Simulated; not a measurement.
# The first electron to leave Rf²¹⁺

Aim: remove one electron from each of the outer sub-shells of Rf²¹⁺ ([Hg] 5f(5/2: 3, 7/2: 0)) in turn, let the ion relax, and find the cheapest removal. The parent's configuration is the lowest that an earlier search found at this level.

Program: a radial shooting solver on a logarithmic mesh, Libxc functionals. Level of theory: Dirac Kohn-Sham, BLYP, spin-unpolarised, spherical densities, finite nucleus. These are calculated values, not measurements, unless marked.

3 further runs of the same task are left out: 3 set aside as unsound or not needed.

**1. Starting point**

* element: rutherfordium (Z = 104)
* charge: +21
* electrons: 83
* configuration: [Hg] 5f(5/2: 3, 7/2: 0)
* nuclear rms radius: 5.9532 fm

In the logs a row gives level, spin channel, occupation and eigenvalue; Etot, Ekin, Encl (electron-nucleus), Eh (Hartree) and Exc are energies, all in hartree; err is the last residual, it the number of iterations.

A shell typed twice in an input gives the lower j, then the higher j.

**2. The parent, Rf²¹⁺**

From an earlier run at this level the parent has E = -38563.308344 hartree and these outer levels (eV):

```csv
level,occupation,energy (eV)
5s1/2,2,-995.39
5p1/2,2,-907.08
5p3/2,4,-772.22
5d3/2,4,-639.81
5d5/2,6,-618.33
6s1/2,2,-479.55
5f5/2,3,-459.44
5f7/2,0,-454.42
```

**3. Remove 5f5/2: [Hg] 5f(5/2: 2, 7/2: 0)**

Settings of this run:

```text
Z 104
configuration [Hg] 5f2 5f0
relativity Dirac
functional b88,lyp
spin unpolarised
j_filling energy
nucleus finite rms 5.9532 fm
c 137.035999084
```

The program printed:

```text
1s1/2   1   2.0000       -5794.17782514
2s1/2   1   2.0000       -1152.62480102
2p1/2   1   2.0000       -1119.22984258
2p3/2   1   4.0000        -854.91480045
3s1/2   1   2.0000        -316.55722436
3p1/2   1   2.0000        -300.71295506
3p3/2   1   4.0000        -237.87056985
3d3/2   1   4.0000        -213.01031005
3d5/2   1   6.0000        -201.33908580
4s1/2   1   2.0000        -100.29347168
4p1/2   1   2.0000         -92.78022714
4p3/2   1   4.0000         -75.32502122
4d3/2   1   4.0000         -63.52851685
4d5/2   1   6.0000         -60.49851141
4f5/2   1   6.0000         -45.00852585
4f7/2   1   8.0000         -44.14103524
5s1/2   1   2.0000         -37.84121307
5p1/2   1   2.0000         -34.58944097
5p3/2   1   4.0000         -29.59153701
5d3/2   1   4.0000         -24.70454340
5d5/2   1   6.0000         -23.90237630
5f5/2   1   2.0000         -18.01981068
5f7/2   1   0.0000         -17.82920598
6s1/2   1   2.0000         -18.60075159
Etot -38545.8581233425
Ekin 51196.30318854493
Encl -101577.8201540173
Eh 12420.577992942455
Exc -584.9191508125782
err 1.5640640721751788e-09
it 15
```

E − E(parent) = 474.84 eV.

**4. Remove 6s1/2: [Xe] 4f14 5d10 5f(5/2: 3, 7/2: 0) 6s1**

Input: that of step 3 with these lines changed.

```diff
@@ -1,3 +1,3 @@
 Z 104
-configuration [Hg] 5f2 5f0
+configuration [Xe] 4f14 5d10 5f3 5f0 6s1
 relativity Dirac
```

The program printed:

```text
1s1/2   1   2.0000       -5793.99237745
2s1/2   1   2.0000       -1152.37710203
2p1/2   1   2.0000       -1118.99419022
2p3/2   1   4.0000        -854.66309120
3s1/2   1   2.0000        -316.26563304
3p1/2   1   2.0000        -300.42365936
3p3/2   1   4.0000        -237.57937279
3d3/2   1   4.0000        -212.71902837
3d5/2   1   6.0000        -201.04645681
4s1/2   1   2.0000        -100.02739110
4p1/2   1   2.0000         -92.51376449
4p3/2   1   4.0000         -75.06541051
4d3/2   1   4.0000         -63.26725992
4d5/2   1   6.0000         -60.23891845
4f5/2   1   6.0000         -44.74070872
4f7/2   1   8.0000         -43.87428665
5s1/2   1   2.0000         -37.62287915
5p1/2   1   2.0000         -34.37454031
5p3/2   1   4.0000         -29.39900282
5d3/2   1   4.0000         -24.52147728
5d5/2   1   6.0000         -23.72552844
5f5/2   1   3.0000         -17.85979689
5f7/2   1   0.0000         -17.67183679
6s1/2   1   1.0000         -18.50042690
Etot -38545.24727890491
Ekin 51188.22908926312
Encl -101588.82893202468
Eh 12440.762475950967
Exc -585.409912094322
err 1.5468655732631954e-09
it 15
```

E − E(parent) = 491.47 eV.

**5. Remove 5d5/2: [Xe] 4f14 5d(3/2: 4, 5/2: 5) 5f(5/2: 3, 7/2: 0) 6s2**

Input: that of step 4 with these lines changed.

```diff
@@ -1,3 +1,3 @@
 Z 104
-configuration [Xe] 4f14 5d10 5f3 5f0 6s1
+configuration [Xe] 4f14 5d4 5d5 5f3 5f0 6s2
 relativity Dirac
```

The program printed:

```text
1s1/2   1   2.0000       -5794.36132323
2s1/2   1   2.0000       -1152.79061421
2p1/2   1   2.0000       -1119.40412413
2p3/2   1   4.0000        -855.07852129
3s1/2   1   2.0000        -316.65259168
3p1/2   1   2.0000        -300.81318200
3p3/2   1   4.0000        -237.96285772
3d3/2   1   4.0000        -213.11205813
3d5/2   1   6.0000        -201.43717669
4s1/2   1   2.0000        -100.38098562
4p1/2   1   2.0000         -92.86830184
4p3/2   1   4.0000         -75.41154342
4d3/2   1   4.0000         -63.61591364
4d5/2   1   6.0000         -60.58511547
4f5/2   1   6.0000         -45.08956352
4f7/2   1   8.0000         -44.22194978
5s1/2   1   2.0000         -37.90565676
5p1/2   1   2.0000         -34.65275720
5p3/2   1   4.0000         -29.64622710
5d3/2   1   4.0000         -24.75613067
5d5/2   1   5.0000         -23.95176845
5f5/2   1   3.0000         -18.06237665
5f7/2   1   0.0000         -17.87091588
6s1/2   1   2.0000         -18.62665992
Etot -38539.97213746432
Ekin 51190.59382530986
Encl -101559.12135706059
Eh 12413.234183582612
Exc -584.6787892961934
err 1.5490816465197326e-09
it 15
```

E − E(parent) = 635.01 eV.

**6. Remove 5d3/2: [Xe] 4f14 5d(3/2: 3, 5/2: 6) 5f(5/2: 3, 7/2: 0) 6s2**

Input: that of step 5 with these lines changed.

```diff
@@ -1,3 +1,3 @@
 Z 104
-configuration [Xe] 4f14 5d4 5d5 5f3 5f0 6s2
+configuration [Xe] 4f14 5d3 5d6 5f3 5f0 6s2
 relativity Dirac
```

The program printed:

```text
1s1/2   1   2.0000       -5794.41674173
2s1/2   1   2.0000       -1152.83743631
2p1/2   1   2.0000       -1119.45397266
2p3/2   1   4.0000        -855.12503021
3s1/2   1   2.0000        -316.68908373
3p1/2   1   2.0000        -300.85022446
3p3/2   1   4.0000        -237.99887848
3d3/2   1   4.0000        -213.14848246
3d5/2   1   6.0000        -201.47312073
4s1/2   1   2.0000        -100.41278938
4p1/2   1   2.0000         -92.90024608
4p3/2   1   4.0000         -75.44254803
4d3/2   1   4.0000         -63.64695901
4d5/2   1   6.0000         -60.61581091
4f5/2   1   6.0000         -45.12028255
4f7/2   1   8.0000         -44.25252500
5s1/2   1   2.0000         -37.92709069
5p1/2   1   2.0000         -34.67370188
5p3/2   1   4.0000         -29.66360953
5d3/2   1   3.0000         -24.77222264
5d5/2   1   6.0000         -23.96698866
5f5/2   1   3.0000         -18.07541694
5f7/2   1   0.0000         -17.88362477
6s1/2   1   2.0000         -18.63344177
Etot -38539.16733930787
Ekin 51188.131743893995
Encl -101553.41327903201
Eh 12410.73611502688
Exc -584.6219191967225
err 1.551316410732149e-09
it 15
```

E − E(parent) = 656.91 eV.

**7. Summary of results**

| case | final configuration | Δ-SCF (eV) | −ε of the level emptied (eV) |
| --- | --- | --- | --- |
| remove 5f5/2 | [Hg] 5f(5/2: 2, 7/2: 0) | 474.84 | 459.44 |
| remove 6s1/2 | [Xe] 4f14 5d10 5f(5/2: 3, 7/2: 0) 6s1 | 491.47 | 479.55 |
| remove 5d5/2 | [Xe] 4f14 5d(3/2: 4, 5/2: 5) 5f(5/2: 3, 7/2: 0) 6s2 | 635.01 | 618.33 |
| remove 5d3/2 | [Xe] 4f14 5d(3/2: 3, 5/2: 6) 5f(5/2: 3, 7/2: 0) 6s2 | 656.91 | 639.81 |

**Reading.** The 5f5/2 electron leaves first, at 474.84 eV; the next cheapest, 6s1/2, costs 491.47 eV. 5f5/2 is also the highest occupied level of the parent.

Timing: 5 timed runs behind this needed 0.23 to 0.24 s of wall time each (median 0.23 s), on one thread (processor not recorded).
